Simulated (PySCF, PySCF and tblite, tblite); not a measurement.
# C4H9FGeO: telling isomers apart by computed NMR, part 2 of 3

PySCF and tblite. Atoms count from 0. Earlier steps stand in the parts before.

## 6. Couplings, isomer A, conformer 2: B3LYP/6-31G*+pcJ-1

What the job is given:

```
{"job": {"xc": "B3LYP", "basis": {"default": "6-31G*", "H": "pcJ-1", "F": "pcJ-1"}, "nuclei": ["H", "F", "P", "Si", "B"], "kind": "j"}, "charge": 0, "multiplicity": 1}
F     -2.144622     1.518827    -0.718582
C     -1.215254     1.201054     0.269843
C     -1.381611    -0.268753     0.636520
C     -0.591023    -0.930535    -0.489133
C      0.504701     0.100187    -0.780087
Ge     2.234629    -0.226055     0.141158
O      0.051382     1.351350    -0.218354
H     -1.393040     1.921576     1.075893
H     -0.916049    -0.446106     1.606646
H     -2.427626    -0.562929     0.666177
H     -0.177746    -1.896032    -0.197803
H     -1.231375    -1.069406    -1.361603
H      0.636808     0.239583    -1.857038
H      2.993367    -1.375120    -0.451121
H      1.972054    -0.547623     1.578266
H      3.077806     0.998927     0.087808
```

Standard output:

```text
coarse grid: 60864 points
cycle   1  E = -2409.5481105270  dE =  2.826e-01  |g| = 8.476e-01  |ddm| = 3.491e+00
cycle   2  E = -2409.4271231772  dE =  1.210e-01  |g| = 1.218e+00  |ddm| = 1.448e+00
cycle   3  E = -2409.6600820359  dE = -2.330e-01  |g| = 1.145e-01  |ddm| = 9.416e-01
cycle   4  E = -2409.6620441476  dE = -1.962e-03  |g| = 4.715e-02  |ddm| = 1.135e-01
cycle   5  E = -2409.6624140646  dE = -3.699e-04  |g| = 1.248e-02  |ddm| = 4.415e-02
cycle   6  E = -2409.6624359745  dE = -2.191e-05  |g| = 4.940e-03  |ddm| = 1.076e-02
cycle   7  E = -2409.6624396743  dE = -3.700e-06  |g| = 4.115e-04  |ddm| = 3.459e-03
final grid: 129032 points
cycle   8  E = -2409.6624419162  dE = -9.531e-08  |g| = 4.622e-04  |ddm| = 2.511e-03
cycle   9  E = -2409.6624418781  dE =  3.817e-08  |g| = 6.058e-04  |ddm| = 1.019e-03
cycle  10  E = -2409.6624419687  dE = -9.066e-08  |g| = 5.186e-05  |ddm| = 6.002e-04
cycle  11  E = -2409.6624419693  dE = -5.275e-10  |g| = 1.572e-05  |ddm| = 5.443e-05
converged SCF energy = -2409.6624419693

Indirect spin-spin couplings (Hz)
  i      j    bonds     total        FC       PSO       DSO        SD
  0 F    7 H    2     70.855    73.543     1.764    -0.581    -3.872
  0 F    8 H    3     28.964    30.908    -0.045    -1.780    -0.119
  0 F    9 H    3      7.417     6.570     0.907     0.444    -0.504
  0 F   10 H    4      0.440     0.743     1.289    -1.378    -0.216
  0 F   11 H    4      0.851     1.006    -0.839     0.855    -0.170
  0 F   12 H    4      5.039     4.656     0.514     0.087    -0.218
  0 F   13 H    5      1.725     2.490     0.686    -1.438    -0.012
  0 F   14 H    5     -0.390    -0.136     0.706    -0.976     0.016
  0 F   15 H    5     -0.338    -0.119     0.696    -0.976     0.061
  7 H    8 H    3      3.875     3.601    -0.146     0.419         -
  7 H    9 H    3     -0.014     0.172     0.631    -0.817         -
  7 H   10 H    4     -0.625    -0.155     1.313    -1.784         -
  7 H   11 H    4     -1.008    -0.454     1.420    -1.973         -
  7 H   12 H    4     -1.025    -0.469     1.543    -2.098         -
  7 H   13 H    5     -1.149     0.219     0.703    -2.071         -
  7 H   14 H    5      0.218    -0.015     0.043     0.190         -
  7 H   15 H    5     -0.304    -0.040     0.299    -0.563         -
  8 H    9 H    2    -12.729   -12.549     1.773    -1.954         -
  8 H   10 H    3     10.018     9.551    -0.145     0.613         -
  8 H   11 H    3     13.229    13.893     1.693    -2.357         -
  8 H   12 H    4     -1.024    -0.495     1.354    -1.883         -
  8 H   13 H    5     -1.159     0.027     0.232    -1.419         -
  8 H   14 H    5      1.644     0.089    -1.191     2.745         -
  8 H   15 H    5     -1.283    -0.054     0.253    -1.482         -
  9 H   10 H    3      0.304     0.455     0.763    -0.913         -
  9 H   11 H    3      8.417     8.162    -0.229     0.484         -
  9 H   12 H    4     -0.661    -0.313     1.172    -1.520         -
  9 H   13 H    5     -0.865    -0.090     0.650    -1.425         -
  9 H   15 H    5     -0.855     0.131     0.795    -1.781         -
 10 H   11 H    2    -12.485   -12.517     1.740    -1.707         -
 10 H   12 H    3      1.617     1.666     0.943    -0.992         -
 10 H   14 H    4      0.564     0.009    -0.514     1.069         -
 10 H   15 H    4     -0.538     2.107     0.672    -3.317         -
 11 H   12 H    3     12.456    11.776    -0.516     1.195         -
 11 H   13 H    4     -0.512    -0.091     0.435    -0.856         -
 11 H   14 H    4     -1.053    -0.412     0.827    -1.469         -
 11 H   15 H    4      1.026     2.400     0.826    -2.200         -
 12 H   13 H    3     -1.639    -1.072     0.112    -0.679         -
 12 H   14 H    3      6.859     9.591     1.088    -3.820         -
 12 H   15 H    3     -1.165    -0.439     0.231    -0.958         -
 13 H   14 H    2      5.549     9.155     0.757    -4.363         -
 13 H   15 H    2      6.662    10.594     0.849    -4.782         -
 14 H   15 H    2      4.753     8.472     0.755    -4.474         -
```

Run time: 35 s. Hardware: 1 thread of Intel Xeon 6985P-C at 2.30GHz, shared host; peak memory 1.1 GiB.

This run: HOMO -7.23 eV, LUMO 0.64 eV; dipole 2.10 D.

## 7. Boltzmann average, isomer A: properties at PBE0/pcSseg-1 in water

What the job is given:

```
{"job": {"study": "conf", "smiles": "F[C@H]1CC[C@H]([GeH3])O1", "search": {"seed": 4372, "n_embed": 60, "ff_keep": 14, "window": 2.5, "nmax": 4, "temps": [250, 298.15, 350], "t_ref": 298.15, "order": 0.001}, "level": {"nmr": {"xc": "PBE0", "basis": "pcSseg-1", "solvent": "water"}, "j": {"xc": "B3LYP", "basis": {"default": "6-31G*", "H": "pcJ-1", "F": "pcJ-1"}, "nuclei": ["H", "F", "P", "Si", "B"]}}, "kind": "conf"}, "charge": 0, "multiplicity": 1}
F     -2.144622     1.518827    -0.718582
C     -1.215254     1.201054     0.269843
C     -1.381611    -0.268753     0.636520
C     -0.591023    -0.930535    -0.489133
C      0.504701     0.100187    -0.780087
Ge     2.234629    -0.226055     0.141158
O      0.051382     1.351350    -0.218354
H     -1.393040     1.921576     1.075893
H     -0.916049    -0.446106     1.606646
H     -2.427626    -0.562929     0.666177
H     -0.177746    -1.896032    -0.197803
H     -1.231375    -1.069406    -1.361603
H      0.636808     0.239583    -1.857038
H      2.993367    -1.375120    -0.451121
H      1.972054    -0.547623     1.578266
H      3.077806     0.998927     0.087808
```

Standard output:

```text
conformer  sym    E(xTB)   E(DFT)   G(298.15 K)  weight  dipole/D
    1     C1      0.000    0.804    0.916   0.1757    3.068
    2     C1      0.390    0.000    0.000   0.8243    2.853

mean shielding (ppm) by class
class atoms           250 K   298.15 K      350 K
  0 F  0            316.992    316.853    316.728
  1 C  1             68.944     68.876     68.815
  2 C  2            149.839    149.751    149.673
  3 C  3            158.958    158.753    158.567
  4 C  4            110.685    110.818    110.938
  5 Ge 5           1564.828   1564.196   1563.624
  6 O  6            221.398    220.862    220.378
  7 H  7             25.471     25.466     25.462
  8 H  8             29.512     29.492     29.475
  9 H  9             29.349     29.351     29.354
 10 H  10            29.608     29.619     29.629
 11 H  11            29.081     29.094     29.106
 12 H  12            26.726     26.753     26.776
 13 H  13,14,15      28.261     28.255     28.249
```

The search (ETKDG and KDG, UFF, GFN2-xTB) embedded 60 structures, kept 2 distinct ones after the force field and 2 after xTB; 2 were carried on (window 2.5 kcal/mol at the search's own energies). Energies: PBE0/pcSseg-1 in water with D3(BJ).

Conformer by conformer (298 K):

```tsv
no.	group	mirror pair	ΔE xTB	ΔE DFT	ΔG	weight (%)	μ (D)	A, B, C (GHz)
1	C1	no	0.00	0.80	0.92	17.6	3.07	4.36, 0.88, 0.79
2	C1	no	0.39	0.00	0.00	82.4	2.85	4.60, 0.90, 0.84
```

Energies in kcal/mol. ΔG holds xTB vibrations and rotation, symmetry numbers and mirror pairs.

Weights (%) by temperature:

```tsv
no.	250 K	298 K	350 K
2	86.5	82.4	78.7
1	13.5	17.6	21.3
```

Other ways of weighting, at the same temperature:

```tsv
scheme	2	1	mean μ (D)
DFT free energy	82	18	2.89
DFT energy, symmetry counted	80	20	2.90
DFT energy alone	80	20	2.90
xTB energy, symmetry counted	34	66	3.00
xTB free energy	38	62	2.98
lowest conformer only	100	0	2.85
equal weights	50	50	2.96
```

Shifts against references run at the same level (¹³C TMS 187.9, ¹⁷O H2O 344.3, ¹H TMS 31.69, ¹⁹F CFCl3 174.8 ppm of shielding), by class of atoms, at 298 K:

```tsv
atoms	environment	no. 2	no. 1	average
C1	sp3 CH bonded to F and O	118.7	120.4	119.0
C4	sp3 CH bonded to Ge and O	77.6	74.4	77.1
C2	sp3 CH2 in a ring	37.8	39.9	38.1
C3	sp3 CH2 in a ring	28.3	33.3	29.1
H7	hydrogen on an sp3 CH bonded to F and O	6.20	6.32	6.22
H12	hydrogen on an sp3 CH bonded to Ge and O	5.05	4.41	4.94
H13, H14, H15	hydrogen on a germanium bonded to C	3.41	3.55	3.44
H11	hydrogen on an sp3 CH2 in a ring	2.65	2.34	2.60
H9	hydrogen on an sp3 CH2 in a ring	2.35	2.28	2.34
H8	hydrogen on an sp3 CH2 in a ring	2.11	2.59	2.20
H10	hydrogen on an sp3 CH2 in a ring	2.12	1.85	2.07
F0	fluorine on an sp3 carbon	-142.7	-139.3	-142.1
Ge5	germanium bonded to C, 3 H	1567 (σ)	1552 (σ)	1564 (σ)
O6	ether oxygen	121.2	134.2	123.5
```

Couplings (Hz, B3LYP/6-31G*+pcJ-1; one pair named for each class, the eight largest averages at most for each number of bonds), from conformers that hold 100 % of the weight:

```tsv
pair	bonds	no. 2	no. 1	average
F0–H7	2	70.9	72.5	71.1
H8–H9	2	-12.7	-14.4	-13.0
H10–H11	2	-12.5	-12.1	-12.4
H13–H14	2	5.7	6.0	5.7
F0–H8	3	29.0	21.7	27.7
H11–H12	3	12.5	6.5	11.4
H8–H11	3	13.2	0.9	11.1
F0–H9	3	7.4	26.9	10.8
H8–H10	3	10.0	12.6	10.5
H9–H11	3	8.4	10.6	8.8
H7–H8	3	3.9	6.2	4.3
H10–H12	3	1.6	12.6	3.5
F0–H12	4	5.0	2.4	4.6
H7–H12	4	-1.0	-1.1	-1.0
H7–H11	4	-1.0	-1.2	-1.0
H8–H12	4	-1.0	-0.8	-1.0
F0–H11	4	0.8	0.0	0.7
F0–H10	4	0.4	1.5	0.6
H7–H10	4	-0.6	-0.2	-0.6
H9–H12	4	-0.7	0.2	-0.5
```

Effective distances for nuclear Overhauser effects, ⟨r⁻⁶⟩^(−1/6) as a mean over all pairs of two classes, so longer than the nearest pair where a class holds remote atoms (Å): H10···H11 1.77; H8···H9 1.78; H11···H12 2.35; H9···H11 2.40; H8···H10 2.41; H7···H8 2.46; H7···H9 2.75; H9···H10 2.79.

## 8. GFN2-xTB relaxation, isomer B, conformer 1

What the job is given:

```
{"job": {"xc": "GFN2-xTB", "basis": "xTB", "kind": "relax"}, "charge": 0, "multiplicity": 1}
F     -1.802900     1.693500    -1.091900
C     -1.590200     0.445600    -0.565300
C     -1.101000     0.554600     0.881100
C     -0.163000    -0.584300     0.997000
C      0.320400    -0.800400    -0.413400
Ge     2.059700     0.037800    -0.707400
O     -0.606500    -0.226600    -1.320700
H     -2.524900    -0.137600    -0.588900
H     -0.558200     1.512500     1.028500
H     -1.955500     0.483400     1.605400
H      0.654600    -0.376200     1.722700
H     -0.719400    -1.498000     1.349000
H      0.416300    -1.883100    -0.624000
H      2.516100    -0.189500    -2.173800
H      3.098400    -0.582500     0.261800
H      1.948700     1.559900    -0.413000
```

Standard output:

```text
step      E/eV     max force
  0    -649.42623    2.101
  1    -649.56453    0.794
  2    -649.61120    0.413
  3    -649.64487    0.322
  4    -649.65427    0.325
  5    -649.66366    0.235
  6    -649.66968    0.250
  7    -649.67539    0.195
  8    -649.67909    0.166
  9    -649.68192    0.124
 10    -649.68434    0.147
 11    -649.68692    0.148
 12    -649.68940    0.114
 13    -649.69150    0.116
 14    -649.69329    0.110
 15    -649.69516    0.104
 16    -649.69735    0.128
 17    -649.69975    0.133
 18    -649.70218    0.159
 19    -649.70492    0.175
 20    -649.70879    0.163
 21    -649.71448    0.206
 22    -649.72174    0.269
 23    -649.73016    0.272
 24    -649.73820    0.256
 25    -649.74530    0.242
 26    -649.75143    0.286
 27    -649.75564    0.260
 28    -649.76159    0.187
 29    -649.76760    0.231
 30    -649.77470    0.211
 31    -649.78612    0.273
 32    -649.79965    0.272
 33    -649.81059    0.362
 34    -649.81174    0.749
 35    -649.82950    0.250
 36    -649.83933    0.184
 37    -649.85062    0.276
 38    -649.85727    0.182
 39    -649.86342    0.177
 40    -649.87124    0.206
 41    -649.87827    0.186
 42    -649.88440    0.192
 43    -649.88840    0.188
 44    -649.89218    0.138
 45    -649.89557    0.139
 46    -649.89782    0.119
 47    -649.89900    0.110
 48    -649.89993    0.111
 49    -649.90126    0.111
 50    -649.90307    0.167
 51    -649.90476    0.145
 52    -649.90581    0.071
 53    -649.90657    0.072
 54    -649.90753    0.097
 55    -649.90905    0.156
 56    -649.91126    0.174
 57    -649.91395    0.150
 58    -649.91697    0.158
 59    -649.92037    0.145
 60    -649.92472    0.237
 61    -649.93017    0.213
 62    -649.93648    0.157
 63    -649.94100    0.143
 64    -649.94443    0.242
 65    -649.94729    0.220
 66    -649.95026    0.104
 67    -649.95178    0.060
 68    -649.95218    0.057
 69    -649.95276    0.050
 70    -649.95319    0.042
 71    -649.95358    0.042
 72    -649.95383    0.030
 73    -649.95383    0.030
 74    -649.95391    0.023
 75    -649.95408    0.024
 76    -649.95415    0.029
 77    -649.95432    0.029
 78    -649.95446    0.028
 79    -649.95463    0.032
 80    -649.95479    0.032
 81    -649.95499    0.037
 82    -649.95521    0.039
 83    -649.95547    0.057
 84    -649.95574    0.062
 85    -649.95598    0.045
 86    -649.95619    0.032
 87    -649.95636    0.034
 88    -649.95652    0.041
 89    -649.95669    0.038
 90    -649.95686    0.031
 91    -649.95704    0.033
 92    -649.95724    0.047
 93    -649.95745    0.049
 94    -649.95767    0.035
 95    -649.95785    0.032
 96    -649.95798    0.029
 97    -649.95806    0.018
 98    -649.95811    0.017
 99    -649.95814    0.014
100    -649.95817    0.012
101    -649.95819    0.015
102    -649.95821    0.011
103    -649.95823    0.013
104    -649.95825    0.014
105    -649.95828    0.014
106    -649.95832    0.016
107    -649.95836    0.016
108    -649.95839    0.012
109    -649.95842    0.012
110    -649.95844    0.012
111    -649.95847    0.013
112    -649.95850    0.015
113    -649.95853    0.013
114    -649.95855    0.012
115    -649.95857    0.011
116    -649.95857    0.009
117    -649.95858    0.008
118    -649.95859    0.011
119    -649.95860    0.009
120    -649.95861    0.005
121    -649.95861    0.005
122    -649.95862    0.005
123    -649.95862    0.008
124    -649.95863    0.009
125    -649.95865    0.009
126    -649.95866    0.008
127    -649.95867    0.007
128    -649.95867    0.006
129    -649.95868    0.006
130    -649.95869    0.007
131    -649.95869    0.006
132    -649.95870    0.005
133    -649.95870    0.006
134    -649.95871    0.005
135    -649.95871    0.006
136    -649.95872    0.007
137    -649.95872    0.006
138    -649.95873    0.006
139    -649.95874    0.007
140    -649.95874    0.005
141    -649.95875    0.005
142    -649.95875    0.007
143    -649.95876    0.006
144    -649.95876    0.006
145    -649.95877    0.005
146    -649.95877    0.005
147    -649.95877    0.007
148    -649.95878    0.008
149    -649.95878    0.006
150    -649.95879    0.004
```

The energy fell by 0.533 eV, and the atoms moved 0.56 Å (root mean square).

## 9. Shieldings, isomer B, conformer 1: PBE0/pcSseg-1 in water

What the job is given:

```
{"job": {"xc": "PBE0", "basis": "pcSseg-1", "solvent": "water", "kind": "nmr", "pop": false}, "charge": 0, "multiplicity": 1}
F     -0.592636     1.462909    -1.200084
C     -1.341709     0.406793    -0.643588
C     -1.196083     0.485306     0.881073
C     -0.193819    -0.636677     1.182946
C      0.328168    -0.987094    -0.211879
Ge     1.839469     0.183130    -0.808803
O     -0.802529    -0.766076    -1.064229
H     -2.353404     0.527020    -1.041164
H     -0.812421     1.467227     1.153460
H     -2.154231     0.328929     1.371967
H      0.608375    -0.314427     1.846026
H     -0.698462    -1.493578     1.632229
H      0.586386    -2.041887    -0.315235
H      1.776598     0.416474    -2.275901
H      3.134637    -0.511745    -0.488223
H      1.864061     1.482639    -0.071553
```

Standard output:

```text
coarse grid: 60864 points
cycle   1  E = -2408.9057457564  dE =  2.474e-01  |g| = 1.063e+00  |ddm| = 3.649e+00
cycle   2  E = -2408.8295979729  dE =  7.615e-02  |g| = 1.229e+00  |ddm| = 1.145e+00
cycle   3  E = -2409.0157038030  dE = -1.861e-01  |g| = 1.435e-01  |ddm| = 7.397e-01
cycle   4  E = -2409.0186731113  dE = -2.969e-03  |g| = 5.571e-02  |ddm| = 1.016e-01
cycle   5  E = -2409.0190844346  dE = -4.113e-04  |g| = 7.745e-03  |ddm| = 3.736e-02
cycle   6  E = -2409.0190928799  dE = -8.445e-06  |g| = 3.606e-03  |ddm| = 6.818e-03
cycle   7  E = -2409.0190948537  dE = -1.974e-06  |g| = 5.300e-04  |ddm| = 2.307e-03
final grid: 129032 points
cycle   8  E = -2409.0191152442  dE = -4.688e-08  |g| = 7.269e-04  |ddm| = 1.774e-03
cycle   9  E = -2409.0191151400  dE =  1.041e-07  |g| = 1.110e-03  |ddm| = 1.126e-03
cycle  10  E = -2409.0191153286  dE = -1.885e-07  |g| = 5.396e-05  |ddm| = 6.562e-04
cycle  11  E = -2409.0191153291  dE = -5.157e-10  |g| = 1.675e-05  |ddm| = 5.204e-05
converged SCF energy = -2409.0191153291

GIAO shielding tensors (ppm)
atom      isotropic    diamagn.    paramagn.     s11        s22        s33       span
  0 F      298.611     478.352    -179.740    189.543    337.485    368.806    179.263
  1 C       66.417     244.261    -177.844     37.511     67.692     94.047     56.536
  2 C      149.802     250.294    -100.492    123.008    147.728    178.671     55.663
  3 C      156.860     248.311     -91.451    135.296    159.353    175.930     40.634
  4 C      111.329     249.056    -137.726     68.109     99.708    166.170     98.061
  5 Ge    1548.213    2755.461   -1207.248   1459.981   1513.987   1670.671    210.690
  6 O      204.420     400.320    -195.900    147.028    196.848    269.384    122.357
  7 H       25.276      28.015      -2.739     21.757     23.592     30.479      8.722
  8 H       29.274      29.878      -0.604     26.049     26.863     34.911      8.862
  9 H       29.188      29.130       0.058     24.256     26.789     36.518     12.263
 10 H       29.535      30.182      -0.646     25.247     27.859     35.500     10.253
 11 H       29.408      29.805      -0.398     23.437     26.937     37.850     14.413
 12 H       26.791      30.925      -4.134     23.910     25.029     31.434      7.524
 13 H       28.237      29.660      -1.423     21.324     23.929     39.460     18.135
 14 H       28.170      29.342      -1.172     21.470     22.613     40.426     18.956
 15 H       28.157      29.580      -1.423     21.374     25.004     38.092     16.717
```

Wall time 21 s (1 thread of Intel Xeon 6985P-C at 2.30GHz, shared host); peak memory 1.2 GiB.

Key values: HOMO -7.53 eV, LUMO 1.22 eV; dipole 3.35 D.

[end of part 2 of 3]
